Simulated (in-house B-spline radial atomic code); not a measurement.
# Bi⁴³⁺: binding energies from hole states

Wanted: ΔSCF binding energies of Bi⁴³⁺.

Method: Dirac-Hartree-Fock, average of configuration, Fermi nucleus, basis-set limit. Code: in-house B-spline radial atomic code version 1.

## 1. Starting point

| Quantity | Value |
| --- | --- |
| element | bismuth (Z = 83) |
| charge | +43 |
| electrons | 40 |
| configuration | [Kr] 4d4 |
| Hamiltonian | Dirac-Coulomb |
| nucleus | Fermi, rms radius 5.521 fm |

Outer shells as boxes (Hund's rule):

[Kr] 4d4
```
[Kr] core
4d [↑ ][↑ ][↑ ][↑ ][  ]
```

The boxes draw the filling by Hund's rule, which heavy ions in jj coupling don't follow; these runs average over all states of the configuration.

Settings, as recorded:

```ini
Z = 83
electrons = 40.0
configuration = [Kr] 4d4
hamiltonian = dirac
method = hf
spin_polarised = False
nucleus = fermi
rms_radius = 5.5211
mass_number = 209
atomic_mass = 208.980398599
speed_of_light = 137.035999084
```

This reference run was done before. Its total energy is -20362.687181 hartree, and its levels are (the highest eight at most):

```tsv
orbital	occupation	energy (eV)	<r> (bohr)
3p3/2	4	-5189.49	0.1751
3d3/2	4	-4709.89	0.1521
3d5/2	6	-4596.18	0.1568
4s1/2	2	-2701.90	0.3461
4p1/2	2	-2563.03	0.3427
4p3/2	4	-2394.88	0.3660
4d3/2	1.6	-2192.09	0.3545
4d5/2	2.4	-2157.39	0.3612
```

## 2. The 3d3/2 hole

In configurations, a minus sign after the shell means j = l − 1/2 and a plus sign j = l + 1/2; the count of electrons follows.

Settings: those of step 1 with these lines changed.

```diff
@@ -1,4 +1,4 @@
 Z = 83
-electrons = 40.0
-configuration = [Kr] 4d4
+electrons = 39.0
+configuration = 1s2 2s2 2p6 3s2 3p6 3d-3 3d+6 4s2 4p6 4d4
 hamiltonian = dirac
```

Results of the run (chosen fields of its result record, rounded):

```text
{
  "status": "converged",
  "scf [iteration, energy, orbital gradient]": [
    [1, -20050.6939687, 10.5],
    [2, -20186.3081282, 1.53],
    [3, -20189.2858295, 0.641],
    [4, -20189.8187618, 0.269],
    [5, -20189.9314961, 0.042],
    [6, -20189.9343558, 0.000342],
    [7, -20189.934356, 8.91e-06],
    [8, -20189.934356, 1.34e-07]
  ],
  "energy [hartree]": {"total": -20189.934356, "kinetic": 23799.3081913, "nuclear": -47967.7881504, "coulomb": 4275.04220918, "exact_exchange": -296.496606096},
  "breit [hartree]": {"gaunt": 28.0871, "retardation": -2.940136, "frequency_dependence": -0.6066963},
  "qed [hartree]": {"self_energy": 22.07379, "uehling": -4.756736, "wichmann_kroll": 0.2225751},
  "recoil [hartree]": 0.03305611,
  "total_with_corrections [hartree]": -20147.8214072,
  "orbitals [hartree, bohr; first row names the columns]": [
    ["name", "occ", "eps", "<r>"],
    ["1s1/2", 2.0, -3430.2332, 0.015795],
    ["2s1/2", 2.0, -688.04822, 0.065686],
    ["2p1/2", 2.0, -663.1072, 0.053886],
    ["2p3/2", 4.0, -577.8456, 0.062874],
    ["3s1/2", 2.0, -226.31473, 0.1683],
    ["3p1/2", 2.0, -215.15081, 0.15895],
    ["3p3/2", 4.0, -195.4275, 0.17415],
    ["3d3/2", 3.0, -178.20133, 0.1509],
    ["3d5/2", 6.0, -174.01985, 0.15571],
    ["4s1/2", 2.0, -102.32093, 0.34297],
    ["4p1/2", 2.0, -97.230568, 0.33926],
    ["4p3/2", 4.0, -90.925395, 0.36217],
    ["4d3/2", 1.6, -83.508907, 0.35025],
    ["4d5/2", 2.4, -82.269265, 0.35626]
  ],
  "sum_r [bohr^k]": {"-1": 577.9899, "1": 7.488862, "2": 2.242779},
  "energy_minus_base [hartree]": 172.752825,
  "energy_minus_base_with_corrections [hartree]": 172.540661
}
```

Wall time 0.8 s (1 thread, shared host).

energy_minus_base is the energy less that of the reference run.

## 3. The 3d5/2 hole

Settings: those of step 2 with these lines changed.

```diff
@@ -2,3 +2,3 @@
 electrons = 39.0
-configuration = 1s2 2s2 2p6 3s2 3p6 3d-3 3d+6 4s2 4p6 4d4
+configuration = 1s2 2s2 2p6 3s2 3p6 3d-4 3d+5 4s2 4p6 4d4
 hamiltonian = dirac
```

Results of the run:

```text
{
  "status": "converged",
  "scf [iteration, energy, orbital gradient]": [
    [1, -20055.485935, 10.5],
    [2, -20190.4714746, 1.53],
    [3, -20193.446515, 0.64],
    [4, -20193.9782915, 0.268],
    [5, -20194.0905411, 0.0427],
    [6, -20194.0934167, 0.000353],
    [7, -20194.0934169, 8.89e-06],
    [8, -20194.0934169, 1.27e-07]
  ],
  "energy [hartree]": {"total": -20194.0934169, "kinetic": 23811.9444698, "nuclear": -47987.7641628, "coulomb": 4278.42423456, "exact_exchange": -296.697958487},
  "breit [hartree]": {"gaunt": 28.15944, "retardation": -2.940767, "frequency_dependence": -0.6038764},
  "qed [hartree]": {"self_energy": 22.06274, "uehling": -4.756563, "wichmann_kroll": 0.2225674},
  "recoil [hartree]": 0.03304342,
  "total_with_corrections [hartree]": -20151.9168322,
  "orbitals [hartree, bohr; first row names the columns]": [
    ["name", "occ", "eps", "<r>"],
    ["1s1/2", 2.0, -3429.9884, 0.015795],
    ["2s1/2", 2.0, -687.86442, 0.065691],
    ["2p1/2", 2.0, -663.12479, 0.053913],
    ["2p3/2", 4.0, -577.51961, 0.062865],
    ["3s1/2", 2.0, -226.25707, 0.16832],
    ["3p1/2", 2.0, -215.46786, 0.15891],
    ["3p3/2", 4.0, -195.20854, 0.17424],
    ["3d3/2", 4.0, -178.19721, 0.15113],
    ["3d5/2", 5.0, -173.91096, 0.15567],
    ["4s1/2", 2.0, -102.30743, 0.34302],
    ["4p1/2", 2.0, -97.24636, 0.33924],
    ["4p3/2", 4.0, -90.898573, 0.36226],
    ["4d3/2", 1.6, -83.571707, 0.34974],
    ["4d5/2", 2.4, -82.203849, 0.35669]
  ],
  "sum_r [bohr^k]": {"-1": 578.2306, "1": 7.485704, "2": 2.242097},
  "energy_minus_base [hartree]": 168.593764,
  "energy_minus_base_with_corrections [hartree]": 168.445236
}
```

Wall time 0.81 s (1 thread, shared host).

## 4. The 4s hole

Settings: those of step 3 with these lines changed.

```diff
@@ -2,3 +2,3 @@
 electrons = 39.0
-configuration = 1s2 2s2 2p6 3s2 3p6 3d-4 3d+5 4s2 4p6 4d4
+configuration = 1s2 2s2 2p6 3s2 3p6 3d10 4s1 4p6 4d4
 hamiltonian = dirac
```

Results of the run:

```text
{
  "status": "converged",
  "scf [iteration, energy, orbital gradient]": [
    [1, -20124.6810881, 10.5],
    [2, -20259.3046203, 1.62],
    [3, -20262.7145676, 0.669],
    [4, -20263.310484, 0.277],
    [5, -20263.4317999, 0.0473],
    [6, -20263.4354135, 0.00049],
    [7, -20263.4354138, 8.39e-06],
    [8, -20263.4354138, 1.25e-07]
  ],
  "energy [hartree]": {"total": -20263.4354138, "kinetic": 23855.9952909, "nuclear": -48168.7913711, "coulomb": 4350.15104706, "exact_exchange": -300.790380769},
  "breit [hartree]": {"gaunt": 28.2355, "retardation": -2.954044, "frequency_dependence": -0.6061302},
  "qed [hartree]": {"self_energy": 21.95767, "uehling": -4.733481, "wichmann_kroll": 0.2215279},
  "recoil [hartree]": 0.03290607,
  "total_with_corrections [hartree]": -20221.2814627,
  "orbitals [hartree, bohr; first row names the columns]": [
    ["name", "occ", "eps", "<r>"],
    ["1s1/2", 2.0, -3427.2722, 0.015794],
    ["2s1/2", 2.0, -684.96173, 0.065721],
    ["2p1/2", 2.0, -660.18109, 0.053923],
    ["2p3/2", 4.0, -574.73936, 0.062905],
    ["3s1/2", 2.0, -224.44496, 0.16901],
    ["3p1/2", 2.0, -213.53293, 0.15949],
    ["3p3/2", 4.0, -193.64633, 0.17486],
    ["3d3/2", 4.0, -176.10091, 0.15194],
    ["3d5/2", 6.0, -171.90904, 0.15661],
    ["4s1/2", 1.0, -101.80777, 0.34442],
    ["4p1/2", 2.0, -96.42328, 0.34114],
    ["4p3/2", 4.0, -90.173221, 0.36438],
    ["4d3/2", 1.6, -82.913177, 0.35222],
    ["4d5/2", 2.4, -81.616635, 0.35883]
  ],
  "sum_r [bohr^k]": {"-1": 580.4113, "1": 7.335327, "2": 2.161619},
  "energy_minus_base [hartree]": 99.2517671,
  "energy_minus_base_with_corrections [hartree]": 99.0806058
}
```

Run time: 0.81 s. Hardware: 1 thread, shared host.

## 5. The 4p1/2 hole

Settings: those of step 4 with these lines changed.

```diff
@@ -2,3 +2,3 @@
 electrons = 39.0
-configuration = 1s2 2s2 2p6 3s2 3p6 3d10 4s1 4p6 4d4
+configuration = 1s2 2s2 2p6 3s2 3p6 3d10 4s2 4p-1 4p+4 4d4
 hamiltonian = dirac
```

Results of the run:

```text
{
  "status": "converged",
  "scf [iteration, energy, orbital gradient]": [
    [1, -20129.5093731, 10.5],
    [2, -20264.4369965, 1.62],
    [3, -20267.8251745, 0.671],
    [4, -20268.4182829, 0.278],
    [5, -20268.5392339, 0.0471],
    [6, -20268.5428184, 0.000467],
    [7, -20268.5428188, 7.92e-06],
    [8, -20268.5428188, 6.8e-08]
  ],
  "energy [hartree]": {"total": -20268.5428188, "kinetic": 23862.9232307, "nuclear": -48178.577747, "coulomb": 4348.49475967, "exact_exchange": -301.383062127},
  "breit [hartree]": {"gaunt": 28.17232, "retardation": -2.946325, "frequency_dependence": -0.6070625},
  "qed [hartree]": {"self_energy": 22.04669, "uehling": -4.751902, "wichmann_kroll": 0.2223247},
  "recoil [hartree]": 0.03307765,
  "total_with_corrections [hartree]": -20226.3736954,
  "orbitals [hartree, bohr; first row names the columns]": [
    ["name", "occ", "eps", "<r>"],
    ["1s1/2", 2.0, -3427.4603, 0.015794],
    ["2s1/2", 2.0, -685.09001, 0.065709],
    ["2p1/2", 2.0, -660.20048, 0.053929],
    ["2p3/2", 4.0, -574.83383, 0.062901],
    ["3s1/2", 2.0, -224.55832, 0.16881],
    ["3p1/2", 2.0, -213.47521, 0.15968],
    ["3p3/2", 4.0, -193.69843, 0.17485],
    ["3d3/2", 4.0, -176.1126, 0.15192],
    ["3d5/2", 6.0, -171.94964, 0.1566],
    ["4s1/2", 2.0, -101.52616, 0.34472],
    ["4p1/2", 1.0, -96.725714, 0.34081],
    ["4p3/2", 4.0, -90.335782, 0.36415],
    ["4d3/2", 1.6, -82.77316, 0.35234],
    ["4d5/2", 2.4, -81.677916, 0.35874]
  ],
  "sum_r [bohr^k]": {"-1": 580.5295, "1": 7.337622, "2": 2.162487},
  "energy_minus_base [hartree]": 94.1443622,
  "energy_minus_base_with_corrections [hartree]": 93.9883732
}
```

It took 0.83 s on 1 thread, shared host.

## 6. The 4p3/2 hole

Settings: those of step 5 with these lines changed.

```diff
@@ -2,3 +2,3 @@
 electrons = 39.0
-configuration = 1s2 2s2 2p6 3s2 3p6 3d10 4s2 4p-1 4p+4 4d4
+configuration = 1s2 2s2 2p6 3s2 3p6 3d10 4s2 4p-2 4p+3 4d4
 hamiltonian = dirac
```

Results of the run:

```text
{
  "status": "converged",
  "scf [iteration, energy, orbital gradient]": [
    [1, -20136.1062642, 10.5],
    [2, -20270.5947034, 1.62],
    [3, -20273.9955103, 0.668],
    [4, -20274.5902031, 0.277],
    [5, -20274.7112152, 0.0472],
    [6, -20274.714836, 0.000518],
    [7, -20274.7148363, 8.77e-06],
    [8, -20274.7148363, 1.29e-07]
  ],
  "energy [hartree]": {"total": -20274.7148363, "kinetic": 23885.0381632, "nuclear": -48212.4440198, "coulomb": 4354.3633371, "exact_exchange": -301.672316869},
  "breit [hartree]": {"gaunt": 28.22974, "retardation": -2.94601, "frequency_dependence": -0.5962071},
  "qed [hartree]": {"self_energy": 22.0438, "uehling": -4.754513, "wichmann_kroll": 0.2224644},
  "recoil [hartree]": 0.03299819,
  "total_with_corrections [hartree]": -20232.4825618,
  "orbitals [hartree, bohr; first row names the columns]": [
    ["name", "occ", "eps", "<r>"],
    ["1s1/2", 2.0, -3427.1415, 0.015794],
    ["2s1/2", 2.0, -684.89665, 0.065712],
    ["2p1/2", 2.0, -660.08559, 0.053921],
    ["2p3/2", 4.0, -574.6041, 0.06291],
    ["3s1/2", 2.0, -224.4029, 0.16885],
    ["3p1/2", 2.0, -213.43512, 0.1595],
    ["3p3/2", 4.0, -193.49892, 0.1751],
    ["3d3/2", 4.0, -175.98639, 0.15195],
    ["3d5/2", 6.0, -171.78131, 0.15663],
    ["4s1/2", 2.0, -101.45571, 0.34473],
    ["4p1/2", 2.0, -96.514509, 0.34117],
    ["4p3/2", 3.0, -90.306738, 0.36407],
    ["4d3/2", 1.6, -82.881828, 0.35236],
    ["4d5/2", 2.4, -81.493016, 0.35899]
  ],
  "sum_r [bohr^k]": {"-1": 580.9375, "1": 7.31654, "2": 2.145737},
  "energy_minus_base [hartree]": 87.9723446,
  "energy_minus_base_with_corrections [hartree]": 87.8795068
}
```

Run time: 0.82 s. Hardware: 1 thread, shared host.

## 7. The 4d hole

Settings: those of step 6 with these lines changed.

```diff
@@ -2,3 +2,3 @@
 electrons = 39.0
-configuration = 1s2 2s2 2p6 3s2 3p6 3d10 4s2 4p-2 4p+3 4d4
+configuration = 1s2 2s2 2p6 3s2 3p6 3d10 4s2 4p6 4d3
 hamiltonian = dirac
```

Results of the run:

```text
{
  "status": "converged",
  "scf [iteration, energy, orbital gradient]": [
    [1, -20143.4087017, 10.2],
    [2, -20278.9495871, 1.61],
    [3, -20282.2323477, 0.667],
    [4, -20282.8123599, 0.277],
    [5, -20282.9321217, 0.0464],
    [6, -20282.9355112, 0.000362],
    [7, -20282.9355115, 9.47e-06],
    [8, -20282.9355115, 1.48e-07]
  ],
  "energy [hartree]": {"total": -20282.9355115, "kinetic": 23895.6211076, "nuclear": -48229.1265765, "coulomb": 4354.29375927, "exact_exchange": -303.723801904},
  "breit [hartree]": {"gaunt": 28.2818, "retardation": -2.955738, "frequency_dependence": -0.604555},
  "qed [hartree]": {"self_energy": 22.05684, "uehling": -4.754558, "wichmann_kroll": 0.2224734},
  "recoil [hartree]": 0.03305275,
  "total_with_corrections [hartree]": -20240.6561925,
  "orbitals [hartree, bohr; first row names the columns]": [
    ["name", "occ", "eps", "<r>"],
    ["1s1/2", 2.0, -3427.0137, 0.015794],
    ["2s1/2", 2.0, -684.96435, 0.065714],
    ["2p1/2", 2.0, -660.10547, 0.053925],
    ["2p3/2", 4.0, -574.68419, 0.062906],
    ["3s1/2", 2.0, -224.48579, 0.16882],
    ["3p1/2", 2.0, -213.49679, 0.15947],
    ["3p3/2", 4.0, -193.60768, 0.17485],
    ["3d3/2", 4.0, -176.04003, 0.15194],
    ["3d5/2", 6.0, -171.8478, 0.15661],
    ["4s1/2", 2.0, -101.63379, 0.34468],
    ["4p1/2", 2.0, -96.511408, 0.34115],
    ["4p3/2", 4.0, -90.265328, 0.36425],
    ["4d3/2", 1.2, -82.931483, 0.35226],
    ["4d5/2", 1.8, -81.638576, 0.35886]
  ],
  "sum_r [bohr^k]": {"-1": 581.1385, "1": 7.323207, "2": 2.149814},
  "energy_minus_base [hartree]": 79.7516695,
  "energy_minus_base_with_corrections [hartree]": 79.705876
}
```

Wall time 0.79 s (1 thread, shared host).

## 8. Binding energies

| hole | ΔSCF (eV) | with Breit, QED, recoil (eV) | −ε of the parent (eV) | −ε less ΔSCF (eV) |
| --- | --- | --- | --- | --- |
| 3d3/2 | 4700.84 | 4695.07 | 4709.89 | 9.05 |
| 3d5/2 | 4587.67 | 4583.63 | 4596.18 | 8.51 |
| 4s | 2700.78 | 2696.12 | 2701.90 | 1.12 |
| 4p1/2 | 2561.80 | 2557.55 | 2563.03 | 1.23 |
| 4p3/2 | 2393.85 | 2391.32 | 2394.88 | 1.03 |
| 4d | 2170.15 | 2168.91 | - | - |

What this shows: Koopmans' values overshoot, as they freeze the orbitals; relaxation lowers the cost by 9.0 eV for 3d3/2 and 1.03 eV for 4p3/2. The spin-orbit splitting of the 3d hole is 111.44 eV with those corrections. Two partly filled shells share a symmetry and can mix in the average, which may lower the energy, in these hole states: 3d3/2; 3d5/2. A dash stands where an open shell is averaged over j, so that no single parent level belongs to the hole. Values are for the free ion, measured from the vacuum level.
